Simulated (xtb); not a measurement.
# C2H6BNS (SMILES [H]/N=C\SCB) at GFN2-xTB

What is the vertical singlet–triplet gap of C2H6BNS at GFN2-xTB? 

Program for the calculation: xtb 6.7.1.

3 further runs of the same task are left out: 1 that didn't finish, 2 set aside as unsound or not needed.

**1. The structure to begin with**

The species is C2H6BNS (11 atoms), meant as a singlet with charge 0. SMILES: `[H]/N=C\SCB`. Geometry: optimised at GFN2-xTB. This is one conformer, not always the lowest.

Bond lengths: B1–C2 1.562 Å, C2–S3 1.833 Å, S3–C4 1.796 Å, C4–N5 1.238 Å, B1–H6 1.172 Å, B1–H7 1.174 Å, C2–H8 1.086 Å, C2–H9 1.084 Å, C4–H10 1.081 Å, N5–H11 1.017 Å. Some angles: B1–C2–S3 74.0°, C2–S3–C4 103.2°, S3–C4–N5 130.6°, B1–C2–H8 124.3°, B1–C2–H9 120.8°, S3–C2–H8 110.2°, S3–C2–H9 107.8°, C2–B1–H6 118.7°, C2–B1–H7 120.1°, S3–C4–H10 109.8°.

**2. Energy and forces at GFN2-xTB**

coord

```
$coord
     -1.719452352166      1.811927989801     -1.079800845968  b
      0.442441577559      0.285628324285     -2.385845372754  c
      1.799255486409      1.543687035589      0.543317047817  s
      1.299107342183     -0.967764653217      2.772126179615  c
      0.074653630553     -2.951631264193      2.579066089545  n
     -2.049897421223      3.917152812501     -1.682071679695  h
     -3.203622463460      0.768579960777      0.197374334813  h
      0.567346805218     -1.762526769451     -2.400683502285  h
      1.491058163018      1.083986589334     -3.952999027359  h
      2.293399970738     -0.559075473971      4.510284930689  h
     -0.870700760552     -3.277489967946      0.938162093475  h
$end
```

Command:

```sh
$ xtb coord --grad --chrg 0 --json | tee out.txt
```

What it wrote (excerpt; [...] marks lines left out):

```text
* xtb version 6.7.1
[...]
          :  # basis functions                  32          :
[...]
          :  # electrons                        28          :
[...]
          :  Hamiltonian                  GFN2-xTB          :
[...]
          :  net charge                          0          :
          :  unpaired electrons                  0          :
[...]
   *** convergence criteria satisfied after 13 iterations ***
[...]
         ::                     SUMMARY                     ::
         :::::::::::::::::::::::::::::::::::::::::::::::::::::
         :: total energy             -14.698935992523 Eh    ::
         :: gradient norm              0.000939141193 Eh/a0 ::
         :: HOMO-LUMO gap              3.622479760873 eV    ::
         ::.................................................::
         :: SCC energy               -14.875289382719 Eh    ::
         :: -> isotropic ES            0.032735135426 Eh    ::
         :: -> anisotropic ES          0.003192979955 Eh    ::
         :: -> anisotropic XC          0.012655684035 Eh    ::
         :: -> dispersion             -0.007343792697 Eh    ::
         :: repulsion energy           0.176353390196 Eh    ::
         :: add. restraining           0.000000000000 Eh    ::
         :: total charge              -0.000000000000 e     ::
         :::::::::::::::::::::::::::::::::::::::::::::::::::::
[...]
        14        2.0000           -0.4018372             -10.9345 (HOMO)
        15                         -0.2687135              -7.3121 (LUMO)
[...]
     #   Z          covCN         q      C6AA      α(0)
     1   5          3.617     0.216    18.631     7.059
     2   6          3.719    -0.095    22.439     6.766
     3  16          2.795    -0.048   143.024    20.128
     4   6          2.807     0.107    25.633     8.295
     5   7          1.786    -0.276    27.974     7.834
     6   1          0.938    -0.110     5.920     3.804
     7   1          0.938    -0.119     6.270     3.915
     8   1          0.925     0.034     2.532     2.488
     9   1          0.925     0.042     2.424     2.435
    10   1          0.926     0.073     2.049     2.238
    11   1          0.860     0.176     1.238     1.743
[...]
     #   Z sym  total        # sym  WBO       # sym  WBO       # sym  WBO
 ---------------------------------------------------------------------------
     1   5      3.389 --     6      0.972     7      0.971     2      0.959
                             3      0.447
     2   6      3.863 --     9      0.975     8      0.969     1      0.959
                             3      0.930
     3  16      2.597 --     4      0.994     2      0.930     1      0.447
                             5      0.185
     4   6      3.958 --     5      1.984     3      0.994    10      0.946
     5   7      3.137 --     4      1.984    11      0.924     3      0.185
     6   1      0.988 --     1      0.972
     7   1      0.986 --     1      0.971
     8   1      0.999 --     2      0.969
     9   1      0.998 --     2      0.975
    10   1      0.995 --     4      0.946
[...]
molecular dipole:
                 x           y           z       tot (Debye)
 q only:        0.323      -0.154      -0.036
   full:        0.480      -0.136      -0.328       1.517
molecular quadrupole (traceless):
[...]
          | TOTAL ENERGY              -14.698935992523 Eh   |
          | GRADIENT NORM               0.000939141193 Eh/α |
          | HOMO-LUMO GAP               3.622479760873 eV   |
           -------------------------------------------------
[...]
```

Standard error:

```text
normal termination of xtb
```

Run time: 0.026 s. Hardware: 1 thread of Arm Neoverse V1, shared host.

**3. The triplet: energy and one-electron properties at GFN2-xTB**

.CHRG

```
0
```

.UHF

```
2
```

detailed.inp

```
$scc
   broydamp=0.6
$end
```

in.coord

```
$coord angs
    -0.9098950     0.9588310    -0.5714060  B
     0.2341300     0.1511480    -1.2625350  C
     0.9521250     0.8168840     0.2875110  S
     0.6874580    -0.5121190     1.4669460  C
     0.0395050    -1.5619360     1.3647830  N
    -1.0847590     2.0728680    -0.8901140  H
    -1.6952840     0.4067150     0.1044460  H
     0.3002270    -0.9326890    -1.2703870  H
     0.7890340     0.5736210    -2.0918370  H
     1.2136150    -0.2958500     2.3867400  H
    -0.4607550    -1.7343730     0.4964540  H
$end
```

Command:

```sh
$ xtb in.coord --dipole --vfukui --input detailed.inp --gfn 2 | tee in.out
```

What it wrote:

```text
* xtb version 6.7.1
   ID    Z sym.   atoms
    1    5 B      1
    2    6 C      2, 4
    3   16 S      3
    4    7 N      5
    5    1 H      6-11

           -------------------------------------------------
          |                Calculation Setup                |
           -------------------------------------------------

          program call               : xtb in.coord --dipole --vfukui --input detailed.inp --gfn 2
          coordinate file            : in.coord
          omp threads                :                     1

           -------------------------------------------------
          |                 G F N 2 - x T B                 |
           -------------------------------------------------

      * Hamiltonian:
        H0-scaling (s, p, d)           1.850000    2.230000    2.230000
        zeta-weighting                 0.500000
      * Dispersion:
        s8                             2.700000
        a1                             0.520000
        a2                             5.000000
        s9                             5.000000
      * Repulsion:
        kExp                           1.500000    1.000000
        rExp                           1.000000
      * Coulomb:
        alpha                          2.000000
        third order                    shell-resolved
        anisotropic                    true
        a3                             3.000000
        a5                             4.000000
        cn-shift                       1.200000
        cn-exp                         4.000000
        max-rad                        5.000000

          ...................................................
          :                      SETUP                      :
          :.................................................:
          :  # basis functions                  32          :
          :  # atomic orbitals                  31          :
          :  # shells                           17          :
          :  # electrons                        28          :
          :  max. iterations                   250          :
          :  Hamiltonian                  GFN2-xTB          :
          :  restarted?                      false          :
          :  GBSA solvation                  false          :
          :  PC potential                    false          :
          :  electronic temp.          300.0000000     K    :
          :  accuracy                    1.0000000          :
          :  -> integral cutoff          0.2500000E+02      :
          :  -> integral neglect         0.1000000E-07      :
          :  -> SCF convergence          0.1000000E-05 Eh   :
          :  -> wf. convergence          0.1000000E-03 e    :
          :  Broyden damping             0.6000000          :
          :  net charge                          0          :
          :  unpaired electrons                  2          :
          ...................................................

 iter      E             dE          RMSdq      gap      omega  full diag
   1    -14.5559308 -0.145559E+02  0.787E+00    0.54       0.0  T
   2    -14.4827382  0.731926E-01  0.751E+00    1.55       1.0  T
   3    -14.6797037 -0.196965E+00  0.323E+00    0.53       1.0  T
   4    -14.5673415  0.112362E+00  0.345E+00    1.21       1.0  T
   5    -14.6860843 -0.118743E+00  0.163E+00    0.60       1.0  T
   6    -14.6642673  0.218171E-01  0.299E+00    0.87       1.0  T
   7    -14.6710432 -0.677598E-02  0.265E+00    0.86       1.0  T
   8    -14.6916088 -0.205656E-01  0.192E+00    0.82       1.0  T
   9    -14.6980166 -0.640780E-02  0.213E+00    0.66       1.0  T
  10    -14.7125884 -0.145718E-01  0.141E+00    0.68       1.0  T
  11    -14.7204397 -0.785128E-02  0.680E-01    0.70       1.0  T
  12    -14.7226315 -0.219177E-02  0.180E-01    0.71       1.0  T
  13    -14.7226279  0.353514E-05  0.180E-01    0.72       1.0  T
  14    -14.7218260  0.801926E-03  0.416E-01    0.71       1.0  T
  15    -14.7227702 -0.944203E-03  0.112E-02    0.71       2.7  T
  16    -14.7227694  0.781518E-06  0.213E-02    0.71       1.4  T
  17    -14.7227566  0.128010E-04  0.535E-02    0.71       1.0  T
  18    -14.7227692 -0.125296E-04  0.176E-02    0.71       1.7  T
  19    -14.7227705 -0.138397E-05  0.537E-03    0.71       5.6  T
  20    -14.7227707 -0.143440E-06  0.929E-04    0.71      32.5  T
  21    -14.7227707 -0.478208E-08  0.266E-04    0.71     113.6  T

   *** convergence criteria satisfied after 21 iterations ***

         #    Occupation            Energy/Eh            Energy/eV
      -------------------------------------------------------------
         1        2.0000           -0.7447592             -20.2659
       ...           ...                  ...                  ...
         9        2.0000           -0.4717674             -12.8374
        10        2.0000           -0.4671826             -12.7127
        11        2.0000           -0.4350683             -11.8388
        12        2.0000           -0.4231094             -11.5134
        13        1.5940           -0.4046909             -11.0122
        14        1.4060           -0.4039682             -10.9925
        15        1.0000           -0.2360600              -6.4235 (HOMO)
        16        0.0000           -0.2098464              -5.7102 (LUMO)
        17                         -0.1824747              -4.9654
        18                         -0.1337523              -3.6396
        19                         -0.0216284              -0.5885
        20                          0.0137922               0.3753
       ...                                ...                  ...
        31                          0.6391678              17.3926
      -------------------------------------------------------------
                  HL-Gap            0.0262136 Eh            0.7133 eV
             Fermi-level           -0.3136414 Eh           -8.5346 eV

 transition dipole moment (au) for excitation:          14          15
     X       Y       Z
   0.0750  -0.0246  -0.0351  total (au/Debye):    0.086   0.220
 dE (eV)             :    4.569
 oscillator strength :  0.11823E-02

 SCC (total)                   0 d,  0 h,  0 min,  0.008 sec
 SCC setup                      ...        0 min,  0.000 sec (  0.796%)
 Dispersion                     ...        0 min,  0.000 sec (  0.584%)
 classical contributions        ...        0 min,  0.000 sec (  0.101%)
 integral evaluation            ...        0 min,  0.001 sec (  8.851%)
 iterations                     ...        0 min,  0.005 sec ( 60.494%)
 molecular gradient             ...        0 min,  0.001 sec ( 17.128%)
 printout                       ...        0 min,  0.001 sec ( 11.888%)

         :::::::::::::::::::::::::::::::::::::::::::::::::::::
         ::                     SUMMARY                     ::
         :::::::::::::::::::::::::::::::::::::::::::::::::::::
         :: total energy             -14.546411615505 Eh    ::
         :: gradient norm              0.162572952606 Eh/a0 ::
         :: HOMO-LUMO gap              0.713307806377 eV    ::
         ::.................................................::
         :: SCC energy               -14.722765005705 Eh    ::
         :: -> isotropic ES            0.031513161722 Eh    ::
         :: -> anisotropic ES          0.004672719903 Eh    ::
         :: -> anisotropic XC          0.006683784275 Eh    ::
         :: -> dispersion             -0.007308470116 Eh    ::
         :: repulsion energy           0.176353390200 Eh    ::
         :: add. restraining           0.000000000000 Eh    ::
         :: total charge               0.000000000000 e     ::
         :::::::::::::::::::::::::::::::::::::::::::::::::::::

Fukui index Calculation

Run single point for reduced species

 iter      E             dE          RMSdq      gap      omega  full diag
   1    -14.9935844 -0.149936E+02  0.212E+00    0.71       0.0  T
   2    -14.9460576  0.475268E-01  0.318E+00    0.43       1.0  T
   3    -15.0019715 -0.559139E-01  0.129E+00    0.68       1.0  T
   4    -14.9868513  0.151202E-01  0.159E+00    0.44       1.0  T
   5    -15.0125016 -0.256503E-01  0.469E-01    0.45       1.0  T
   6    -15.0123046  0.196981E-03  0.482E-01    0.44       1.0  T
   7    -15.0138914 -0.158675E-02  0.303E-01    0.41       1.0  T
   8    -15.0144985 -0.607066E-03  0.134E-01    0.43       1.0  T
   9    -15.0146584 -0.159909E-03  0.395E-02    0.44       1.0  T
  10    -15.0146620 -0.368621E-05  0.211E-02    0.44       1.4  T
  11    -15.0146632 -0.115054E-05  0.419E-03    0.44       7.2  T
  12    -15.0146633 -0.729038E-07  0.194E-03    0.44      15.5  T
  13    -15.0146633 -0.146554E-07  0.370E-04    0.44      81.6  T
  14    -15.0146633 -0.425326E-09  0.114E-04    0.44     263.3  T
     SCC iter.                  ...        0 min,  0.003 sec
     gradient                   ...        0 min,  0.001 sec

Run single point for oxidized species

 iter      E             dE          RMSdq      gap      omega  full diag
   1    -14.3106875 -0.143107E+02  0.252E+00    4.57       0.0  T
   2    -14.2261345  0.845530E-01  0.353E+00    2.26       1.0  T
   3    -14.3341439 -0.108009E+00  0.206E+00    3.78       1.0  T
   4    -14.3484762 -0.143323E-01  0.175E+00    3.61       1.0  T
   5    -14.2920750  0.564013E-01  0.257E+00    3.78       1.0  T
   6    -14.3532341 -0.611591E-01  0.187E+00    3.69       1.0  T
   7    -14.3600495 -0.681545E-02  0.757E-01    3.69       1.0  T
   8    -14.3612782 -0.122871E-02  0.561E-01    3.66       1.0  T
   9    -14.3637023 -0.242402E-02  0.240E-01    3.70       1.0  T
  10    -14.3637980 -0.957430E-04  0.275E-01    3.71       1.0  T
  11    -14.3640617 -0.263650E-03  0.891E-02    3.69       1.0  T
  12    -14.3641138 -0.520925E-04  0.326E-02    3.70       1.0  T
  13    -14.3641179 -0.413910E-05  0.224E-02    3.70       1.3  T
  14    -14.3641188 -0.873289E-06  0.159E-02    3.70       1.9  T
  15    -14.3641215 -0.278214E-05  0.797E-03    3.70       3.8  T
  16    -14.3641218 -0.268418E-06  0.156E-03    3.70      19.4  T
  17    -14.3641218 -0.189135E-08  0.534E-04    3.70      56.4  T
  18    -14.3641218 -0.374033E-08  0.600E-05    3.70     502.8  T
     SCC iter.                  ...        0 min,  0.004 sec
     gradient                   ...        0 min,  0.001 sec

Fukui functions:
     #        f(+)     f(-)     f(0)
     1B      -0.021   -0.003   -0.012
     2C      -0.022   -0.018   -0.020
     3S       0.399    0.276    0.337
     4C      -0.062    0.068    0.003
     5N       0.193    0.137    0.165
     6H       0.095    0.132    0.114
     7H       0.079    0.100    0.089
     8H       0.069    0.059    0.064
     9H       0.086    0.083    0.085
    10H       0.105    0.101    0.103
    11H       0.081    0.065    0.073

           -------------------------------------------------
          |                Property Printout                |
           -------------------------------------------------

    * Orbital Energies and Occupations

         #    Occupation            Energy/Eh            Energy/eV
      -------------------------------------------------------------
         1        2.0000           -0.7447592             -20.2659
       ...           ...                  ...                  ...
         3        2.0000           -0.6058597             -16.4863
         4        2.0000           -0.5671061             -15.4317
         5        2.0000           -0.5375111             -14.6264
         6        2.0000           -0.5219924             -14.2041
         7        2.0000           -0.4984122             -13.5625
         8        2.0000           -0.4873743             -13.2621
         9        2.0000           -0.4717674             -12.8374
        10        2.0000           -0.4671826             -12.7127
        11        2.0000           -0.4350683             -11.8388
        12        2.0000           -0.4231094             -11.5134
        13        1.5940           -0.4046909             -11.0122
        14        1.4060           -0.4039682             -10.9925
        15        1.0000           -0.2360600              -6.4235 (HOMO)
        16        0.0000           -0.2098464              -5.7102 (LUMO)
        17                         -0.1824747              -4.9654
        18                         -0.1337523              -3.6396
        19                         -0.0216284              -0.5885
        20                          0.0137922               0.3753
        21                          0.0327279               0.8906
        22                          0.0685727               1.8660
        23                          0.1037680               2.8237
        24                          0.1901266               5.1736
        25                          0.1929369               5.2501
        26                          0.3034612               8.2576
       ...                                ...                  ...
        31                          0.6391678              17.3926
      -------------------------------------------------------------
                  HL-Gap            0.0262136 Eh            0.7133 eV
             Fermi-level           -0.3136414 Eh           -8.5346 eV

     #   Z          covCN         q      C6AA      α(0)
     1   5          3.617     0.203    18.809     7.093
     2   6          3.719    -0.100    22.533     6.780
     3  16          2.795     0.045   139.244    19.861
     4   6          2.807     0.000    28.013     8.671
     5   7          1.786    -0.259    27.565     7.776
     6   1          0.938    -0.102     5.642     3.714
     7   1          0.938    -0.107     5.813     3.770
     8   1          0.925     0.043     2.405     2.425
     9   1          0.925     0.049     2.330     2.387
    10   1          0.926     0.059     2.207     2.323
    11   1          0.860     0.169     1.281     1.773

 Mol. C6AA /au·bohr⁶  :       1749.904175
 Mol. C8AA /au·bohr⁸  :      50464.934446
 Mol. α(0) /au        :         66.571886

Wiberg/Mayer (AO) data.
largest (>0.10) Wiberg bond orders for each atom

 ---------------------------------------------------------------------------
     #   Z sym  total        # sym  WBO       # sym  WBO       # sym  WBO
 ---------------------------------------------------------------------------
     1   5      3.310 --     7      0.966     6      0.962     2      0.844
                             3      0.437
     2   6      3.820 --     9      0.967     8      0.966     3      0.957
                             1      0.844
     3  16      2.550 --     4      0.984     2      0.957     1      0.437
                             5      0.130
     4   6      3.658 --     5      1.633     3      0.984    10      0.919
     5   7      2.771 --     4      1.633    11      0.919     3      0.130
     6   1      0.982 --     1      0.962
     7   1      0.984 --     1      0.966
     8   1      0.994 --     2      0.966
     9   1      0.989 --     2      0.967
    10   1      0.972 --     4      0.919
    11   1      0.955 --     5      0.919
 ---------------------------------------------------------------------------

Topologies differ in total number of bonds
Writing topology from bond orders to xtbtopo.mol

molecular dipole:
                 x           y           z       tot (Debye)
 q only:        0.308       0.081      -0.346
   full:        0.456      -0.026      -0.588       1.892
molecular quadrupole (traceless):
                xx          xy          yy          xz          yz          zz
 q only:        0.290       1.594      -1.001       0.477       2.464       0.711
  q+dip:       -0.730       2.255      -0.591      -1.558       3.319       1.321
   full:       -0.316       2.110      -1.545      -0.534       3.657       1.861

           -------------------------------------------------
          | TOTAL ENERGY              -14.546411615505 Eh   |
          | GRADIENT NORM               0.162572952606 Eh/α |
          | HOMO-LUMO GAP               0.713307806377 eV   |
           -------------------------------------------------

------------------------------------------------------------------------
------------------------------------------------------------------------
 total:
 * wall-time:     0 d,  0 h,  0 min,  0.027 sec
 *  cpu-time:     0 d,  0 h,  0 min,  0.027 sec
 * ratio c/w:     1.000 speedup
 SCF:
 * wall-time:     0 d,  0 h,  0 min,  0.008 sec
 *  cpu-time:     0 d,  0 h,  0 min,  0.008 sec
 * ratio c/w:     1.000 speedup
```

Standard error:

```text
normal termination of xtb
```

Run time: 0.038 s. Hardware: 1 thread of Arm Neoverse V1, shared host.

Atomic charges (e):

```
atom  Mulliken
  B1    +0.203
  C2    -0.100
  S3    +0.045
  C4    +0.000
  N5    -0.259
  H6    -0.102
  H7    -0.107
  H8    +0.043
  H9    +0.049
 H10    +0.059
 H11    +0.169
```

(Continued in part 2 of 2.)
